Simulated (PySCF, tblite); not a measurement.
# C₄H₉FGeO: geometry, infrared bands and NMR shifts

What infrared bands and NMR shifts should C₄H₉FGeO (`CO[C@@H]1[CH2][GeH2][C@@H]1F`) show?

Computed with tblite 0.8.0 and PySCF 2.14.0, with density-fitted response routines of our own, on a single molecule in the gas phase. Atoms count from 0, in the outputs and in this text.

**1. The molecule as given**

16 atoms, charge 0, multiplicity 1; geometry from: force field or distance geometry start.

Bonds of the start (Å): C0–O1 1.40, O1–C2 1.40, C2–C3 1.51, C3–Ge4 1.92, Ge4–C5 1.92, C5–F6 1.40, C5–C2 1.52, C0–H7 1.09, C0–H8 1.11, C0–H9 1.10, C2–H10 1.10, C3–H11 1.12, C3–H12 1.09, Ge4–H13 1.53, Ge4–H14 1.56, C5–H15 1.10.

**2. Optimising the geometry with GFN2-xTB**

The job: settings as JSON, then the geometry in Å.

```
{"job": {"kind": "relax", "xc": "GFN2-xTB", "basis": "xTB"}, "charge": 0, "multiplicity": 1}
C      2.355000     0.202700     0.070000
O      1.018400     0.393600    -0.315800
C      0.146100    -0.259200     0.569200
C     -0.768600    -1.179900    -0.202700
Ge    -2.006100     0.263100    -0.437000
C     -0.897600     0.727800     1.063500
F     -0.499900     2.068900     1.003000
H      2.668400    -0.838000     0.098700
H      2.473800     0.697600     1.055400
H      2.982000     0.735500    -0.657500
H      0.654500    -0.787400     1.383100
H     -1.219100    -2.009200     0.403900
H     -0.330500    -1.546200    -1.135600
H     -3.474000    -0.055000    -0.144200
H     -1.737500     1.103700    -1.727100
H     -1.372600     0.490900     2.031500
```

Run with:

```sh
$ OMP_NUM_THREADS=1 python probes_run.py task.json out
```

One launch serves the whole session: the jobs run in the order shown.

The log of the run:

```text
step      E/eV     max force
  0    -647.91789    2.479
  1    -648.10678    1.031
  2    -648.19455    0.720
  3    -648.25193    0.602
  4    -648.28148    0.520
  5    -648.30278    0.331
  6    -648.31899    0.395
  7    -648.33209    0.291
  8    -648.33951    0.214
  9    -648.34460    0.173
 10    -648.34886    0.152
 11    -648.35317    0.207
 12    -648.35729    0.180
 13    -648.36019    0.128
 14    -648.36193    0.099
 15    -648.36320    0.120
 16    -648.36434    0.104
 17    -648.36536    0.086
 18    -648.36633    0.073
 19    -648.36748    0.093
 20    -648.36903    0.120
 21    -648.37097    0.130
 22    -648.37322    0.138
 23    -648.37582    0.143
 24    -648.37897    0.161
 25    -648.38278    0.146
 26    -648.38671    0.143
 27    -648.38973    0.138
 28    -648.39221    0.118
 29    -648.39516    0.129
 30    -648.39846    0.162
 31    -648.40158    0.153
 32    -648.40437    0.120
 33    -648.40741    0.131
 34    -648.41162    0.183
 35    -648.41731    0.215
 36    -648.42335    0.211
 37    -648.42765    0.204
 38    -648.43352    0.202
 39    -648.43887    0.153
 40    -648.44565    0.174
 41    -648.44955    0.142
 42    -648.45184    0.116
 43    -648.45358    0.137
 44    -648.45593    0.171
 45    -648.45886    0.172
 46    -648.46192    0.122
 47    -648.46429    0.108
 48    -648.46631    0.117
 49    -648.46847    0.125
 50    -648.47044    0.132
 51    -648.47207    0.105
 52    -648.47346    0.114
 53    -648.47488    0.077
 54    -648.47586    0.073
 55    -648.47687    0.078
 56    -648.47786    0.092
 57    -648.47917    0.112
 58    -648.48075    0.105
 59    -648.48242    0.125
 60    -648.48400    0.118
 61    -648.48539    0.078
 62    -648.48666    0.085
 63    -648.48789    0.098
 64    -648.48894    0.108
 65    -648.48971    0.083
 66    -648.49025    0.053
 67    -648.49067    0.049
 68    -648.49112    0.074
 69    -648.49161    0.060
 70    -648.49227    0.042
 71    -648.49248    0.045
 72    -648.49286    0.049
 73    -648.49323    0.058
 74    -648.49383    0.064
 75    -648.49435    0.052
 76    -648.49469    0.034
 77    -648.49490    0.033
 78    -648.49510    0.030
 79    -648.49528    0.028
 80    -648.49540    0.027
 81    -648.49548    0.023
 82    -648.49559    0.029
 83    -648.49575    0.032
 84    -648.49596    0.041
 85    -648.49615    0.036
 86    -648.49632    0.030
 87    -648.49649    0.033
 88    -648.49671    0.039
 89    -648.49702    0.048
 90    -648.49737    0.048
 91    -648.49773    0.039
 92    -648.49807    0.052
 93    -648.49839    0.059
 94    -648.49867    0.042
 95    -648.49885    0.032
 96    -648.49891    0.050
 97    -648.49908    0.027
 98    -648.49919    0.021
 99    -648.49929    0.022
100    -648.49936    0.018
101    -648.49940    0.013
102    -648.49943    0.012
103    -648.49945    0.012
104    -648.49946    0.011
105    -648.49948    0.008
```

The steps of the relaxation: (not every step is listed)

```csv
step,energy from step 0 (eV),largest force (eV/Å)
0,0.0000,2.4792
1,-0.1889,1.0306
2,-0.2767,0.7203
3,-0.3340,0.6017
4,-0.3636,0.5204
5,-0.3849,0.3314
6,-0.4011,0.3948
7,-0.4142,0.2913
8,-0.4216,0.2139
17,-0.4475,0.0858
26,-0.4688,0.1433
35,-0.4994,0.2146
44,-0.5380,0.1707
53,-0.5570,0.0773
62,-0.5688,0.0853
71,-0.5746,0.0446
80,-0.5775,0.0269
89,-0.5791,0.0483
98,-0.5813,0.0209
100,-0.5815,0.0176
101,-0.5815,0.0127
102,-0.5815,0.0117
103,-0.5816,0.0116
104,-0.5816,0.0107
105,-0.5816,0.0081
```

Close pairs (by a distance rule), those that changed most:

```
   bond  before (Å)  after (Å)  change (Å)
 Ge4–C5       1.923      2.003      +0.080
 C3–Ge4       1.915      1.990      +0.075
Ge4–H14       1.563      1.495      -0.068
 C3–H11       1.122      1.088      -0.034
  C5–F6       1.400      1.374      -0.026
  C2–C3       1.510      1.533      +0.023
  C2–C5       1.519      1.536      +0.017
  C0–H8       1.109      1.093      -0.016
```

The next job starts from the end point, and lists it.

**3. Vibrational analysis with GFN2-xTB**

The job: settings as JSON, then the geometry in Å.

```
{"job": {"kind": "ir", "xc": "GFN2-xTB", "basis": "xTB"}, "charge": 0, "multiplicity": 1}
C      2.196460     0.482611    -0.021035
O      0.962452    -0.051679    -0.436778
C      0.134549    -0.542407     0.598428
C     -0.941986    -1.348393    -0.137470
Ge    -1.821877     0.388459    -0.549934
C     -0.755289     0.589605     1.133393
F     -0.095300     1.743024     1.483868
H      2.778141    -0.271040     0.523363
H      2.073788     1.365736     0.610550
H      2.726394     0.760691    -0.929992
H      0.728958    -1.081424     1.348752
H     -1.519111    -1.966872     0.546451
H     -0.522079    -1.966217    -0.924018
H     -3.329140     0.516155    -0.461888
H     -1.321652     1.127534    -1.749546
H     -1.301906     0.263161     2.024378
```

The log of the run:

```text
mode    cm-1     km/mol
  1      84.3      2.65
  2     117.1      5.06
  3     181.7      3.67
  4     214.8     12.17
  5     223.9      3.18
  6     310.5      4.47
  7     358.7      6.71
  8     406.6     25.73
  9     453.7      4.45
 10     495.8     12.15
 11     531.4      3.35
 12     543.9    193.60
 13     646.4      2.23
 14     715.3     18.06
 15     757.8     41.39
 16     790.3    241.19
 17     910.7     58.06
 18     944.3     11.67
 19     995.4      7.32
 20    1068.3     48.09
 21    1085.0     43.29
 22    1106.9     28.51
 23    1123.0     37.80
 24    1142.5      6.50
 25    1152.8     17.19
 26    1190.7      3.54
 27    1236.2     12.59
 28    1287.3     14.02
 29    1301.6     32.46
 30    1411.1      0.87
 31    1423.9      3.40
 32    1471.5      3.90
 33    1484.1      4.24
 34    1884.7    340.21
 35    2041.7    361.92
 36    2870.0     96.13
 37    2904.8     56.05
 38    2914.4     61.54
 39    2968.5     26.30
 40    2993.7     36.41
 41    3027.8     20.37
 42    3032.7     16.77
```

The strongest bands and the atoms that carry them (share of the mass-weighted mode):

| cm⁻¹ | km/mol | atoms |
| --- | --- | --- |
| 544 | 193.6 | H13 52 %, H14 26 % |
| 790 | 241.2 | H14 48 %, H13 45 % |
| 911 | 58.1 | C2 30 %, H15 17 %, O1 16 %, H11 13 % |
| 1885 | 340.2 | H13 92 % |
| 2042 | 361.9 | H14 92 % |
| 2870 | 96.1 | H10 92 % |
| 2905 | 56.0 | H15 92 % |
| 2914 | 61.5 | H7 91 % |

**4. Nuclear shieldings: PBE0/pcSseg-1**

The job, as its differences from that of step 3:

```diff
@@ -1,2 +1,2 @@
-{"job": {"kind": "ir", "xc": "GFN2-xTB", "basis": "xTB"}, "charge": 0, "multiplicity": 1}
+{"job": {"kind": "nmr", "xc": "PBE0", "basis": "pcSseg-1"}, "charge": 0, "multiplicity": 1}
 C      2.196460     0.482611    -0.021035
```

Method: GIAO PBE0/pcSseg-1 NMR shielding, non-relativistic, gas phase.

The log of the run:

```text
coarse grid: 60864 points
cycle   1  E = -2408.8512481422  dE =  1.994e-01  |g| = 1.066e+00  |ddm| = 3.585e+00
cycle   2  E = -2408.7375029484  dE =  1.137e-01  |g| = 1.306e+00  |ddm| = 1.551e+00
cycle   3  E = -2408.9658821068  dE = -2.284e-01  |g| = 1.824e-01  |ddm| = 1.094e+00
cycle   4  E = -2408.9707671210  dE = -4.885e-03  |g| = 6.870e-02  |ddm| = 1.491e-01
cycle   5  E = -2408.9713774101  dE = -6.103e-04  |g| = 1.041e-02  |ddm| = 5.075e-02
cycle   6  E = -2408.9714001940  dE = -2.278e-05  |g| = 3.197e-03  |ddm| = 1.225e-02
cycle   7  E = -2408.9714022911  dE = -2.097e-06  |g| = 7.028e-04  |ddm| = 3.037e-03
final grid: 129032 points
cycle   8  E = -2408.9714288378  dE = -3.673e-08  |g| = 8.138e-04  |ddm| = 2.252e-03
cycle   9  E = -2408.9714287461  dE =  9.172e-08  |g| = 1.047e-03  |ddm| = 1.545e-03
cycle  10  E = -2408.9714289761  dE = -2.300e-07  |g| = 9.590e-05  |ddm| = 8.669e-04
cycle  11  E = -2408.9714289779  dE = -1.736e-09  |g| = 2.140e-05  |ddm| = 8.602e-05
cycle  12  E = -2408.9714289779  dE = -6.230e-11  |g| = 2.923e-06  |ddm| = 1.546e-05
converged SCF energy = -2408.9714289779

GIAO shielding tensors (ppm)
atom      isotropic    diamagn.    paramagn.     s11        s22        s33       span
  0 C      125.823     243.633    -117.811     95.203     98.800    183.465     88.262
  1 O      281.585     398.752    -117.167    250.633    258.714    335.408     84.775
  2 C      100.547     248.714    -148.167     86.326     94.105    121.210     34.884
  3 C      170.330     250.431     -80.101    149.736    170.215    191.037     41.300
  4 Ge    1440.728    2755.793   -1315.064   1356.308   1425.211   1540.667    184.360
  5 C       86.060     244.045    -157.985     48.262     70.940    138.978     90.716
  6 F      393.451     473.690     -80.239    321.043    425.447    433.863    112.819
  7 H       28.261      29.137      -0.876     24.225     25.757     34.800     10.576
  8 H       27.539      29.767      -2.228     21.907     27.269     33.440     11.532
  9 H       27.830      28.895      -1.065     23.800     25.040     34.649     10.849
 10 H       27.492      32.166      -4.674     24.319     26.518     31.639      7.320
 11 H       30.704      30.437       0.266     26.599     27.262     38.250     11.652
 12 H       30.376      30.507      -0.131     26.227     27.295     37.606     11.379
 13 H       26.833      28.395      -1.562     20.670     21.072     38.758     18.089
 14 H       26.646      29.071      -2.425     19.749     23.390     36.799     17.050
 15 H       26.390      30.539      -4.149     22.667     27.792     28.712      6.046
```

It took 2.2 min on 1 thread of Intel Xeon at 2.50GHz, shared host; peak memory 0.98 GiB.

The references, computed at this level on geometries of the same kind, shield at (ppm): 1H TMS 31.72, 13C TMS 186.9, 19F CFCl3 170.9, 17O H2O 336.1, 73Ge GeMe4 1331. Their shielding less the atom's gives the shift. The references are single molecules in the gas phase, so shifts against H2O, NH3, PH3, H3PO4 or CFCl3 are not on the usual liquid scales and can be off by tens of ppm. Atoms listed in one row are averaged.

```csv
atoms,environment,σ (ppm),δ (ppm)
C5,sp3 CH bonded to F and Ge,86.1,100.9
C2,sp3 CH bonded to O,100.5,86.4
C0,methyl carbon bonded to O,125.8,61.1
C3,sp3 CH2 bonded to Ge,170.3,16.6
H15,hydrogen on an sp3 CH bonded to F and Ge,26.39,5.33
H14,"hydrogen on a germanium bonded to 2 C, in a 4-membered ring",26.65,5.07
H13,"hydrogen on a germanium bonded to 2 C, in a 4-membered ring",26.83,4.88
H10,hydrogen on an sp3 CH bonded to O,27.49,4.22
"H7, H8, H9",hydrogen on a methyl carbon bonded to O,27.88,3.84
H12,hydrogen on an sp3 CH2 bonded to Ge,30.38,1.34
H11,hydrogen on an sp3 CH2 bonded to Ge,30.70,1.01
O1,ether oxygen,281.6,54.5
Ge4,"germanium bonded to 2 C, 2 H, in a 4-membered ring",1441,-110
F6,fluorine on an sp3 carbon,393.5,-222.5
```

The run also stored atomic charges by several schemes (e):

```
atoms  Mulliken    IAO  Hirshfeld  ESP fit
   C0     -0.02  -0.21      -0.05    -0.19
   O1     -0.51  -0.40      -0.13    -0.30
   C2     -0.05   0.07       0.02     0.30
   C3     -0.35  -0.50      -0.16    -0.56
  Ge4      0.36   0.59       0.32     0.40
   C5      0.09  -0.06      -0.03    -0.10
   F6     -0.32  -0.32      -0.12    -0.20
```

Mayer bond orders: C0–O1 0.92, O1–C2 0.89, C2–C3 0.97, C3–Ge4 0.94, Ge4–C5 0.88, C5–F6 0.86, C5–C2 0.93.

Ring of atoms C2, C3, Ge4, C5: NICS(0) -5.7, NICS(1) -4.6, NICS(1)zz -1.9 ppm (means of both faces).

Orbitals, density, ELF and potential are computed afterwards from the orbital file.

Frontier orbitals at PBE0/pcSseg-1, with the share of their density that lies nearest to each atom:

| orbital | energy (eV) | lies on |
| --- | --- | --- |
| HOMO | -7.33 | O1 47 %; C5 12 %; C2 7 % |
| LUMO | 0.40 | Ge4 26 %; H13, H14 about 18 % each; C3, C5 about 10 % each |

ELF in a plane through or near 4 of the atoms.

Ten even steps from ' ' (0.00) to '@' (1.00):
```
                                                        
                                                        
                                                        
                                                        
                                          ....          
                ..              ........==##%%++        
              ::==--          ::----::==@@@@@@@@++      
            ..--++==    ..    --::::--..@@@@@@@@%%      
          ..==****==::++**..  ::..##**--##@@@@@@%%      
          --**%%----**%%%%==  ....++##::**@@@@@@++      
          ..==##==++##::==++....**++====--::--::        
            --++==::##%%%%::..--##%%%%**::              
            --==::  ++##==  ..++++++**==..              
            ..::    ::--    ==@@@@##==..                
                          ::##@@@@%%::                  
                          ..**@@@@**..                  
                            ..====..                    
                                                        
                                                        
                                                        
```
The map spans 11.7 Å across and 9.1 Å up, centred on the molecule. Atoms in the plane (x, y in Å): O1 (-0.9, -0.3), Ge4 (1.8, 0.6), H12 (0.9, -1.9), H13 (3.2, 1.0).

On the surface of density 0.002 e/bohr³ the electrostatic potential runs from -1.21 V near O1 to 0.99 V near Ge4.

**5. Summary of results**

```
                                                              quantity                                         value
                             strongest single infrared mode (GFN2-xTB)                         2042 cm⁻¹, 362 km/mol
                                          zero-point energy (GFN2-xTB)                                 74.1 kcal/mol
                                13C shifts against TMS (PBE0/pcSseg-1)                   100.9, 86.4, 61.1, 16.6 ppm
1H shifts against TMS (PBE0/pcSseg-1, means over atoms taken as alike)  5.33, 5.07, 4.88, 4.22, 3.84, 1.34, 1.01 ppm
                                17O shifts against H2O (PBE0/pcSseg-1)                                      54.5 ppm
                             73Ge shifts against GeMe4 (PBE0/pcSseg-1)                                      -110 ppm
                              19F shifts against CFCl3 (PBE0/pcSseg-1)                                    -222.5 ppm
                                 surface potential, least and greatest                            -1.21 V and 0.99 V
```

The optimisation took 105 steps and gained 0.582 eV; among the close pairs (by a distance rule), Ge4–C5 changed most, from 1.923 to 2.003 Å. No mode is imaginary among the 42: a minimum at this level. The strongest single mode, at 2042 cm⁻¹, moves mainly H14. Unscaled tight-binding wavenumbers are off by several per cent, some by more. Its intensities can rank the bands wrongly. C5 (sp3 CH bonded to F and Ge) lies farthest downfield among carbon, at 100.9 ppm; deshielded by the electronegative neighbour. The most deshielded hydrogen is H15 (hydrogen on an sp3 CH bonded to F and Ge), at 5.33 ppm: its carbon carries F, hence the downfield position. At PBE0/pcSseg-1: The largest span, 184 ppm, is at Ge4, where the paramagnetic term is -1315 ppm. Spin-orbit coupling is left out, which matters for shieldings and couplings at and beside the heavy atoms.
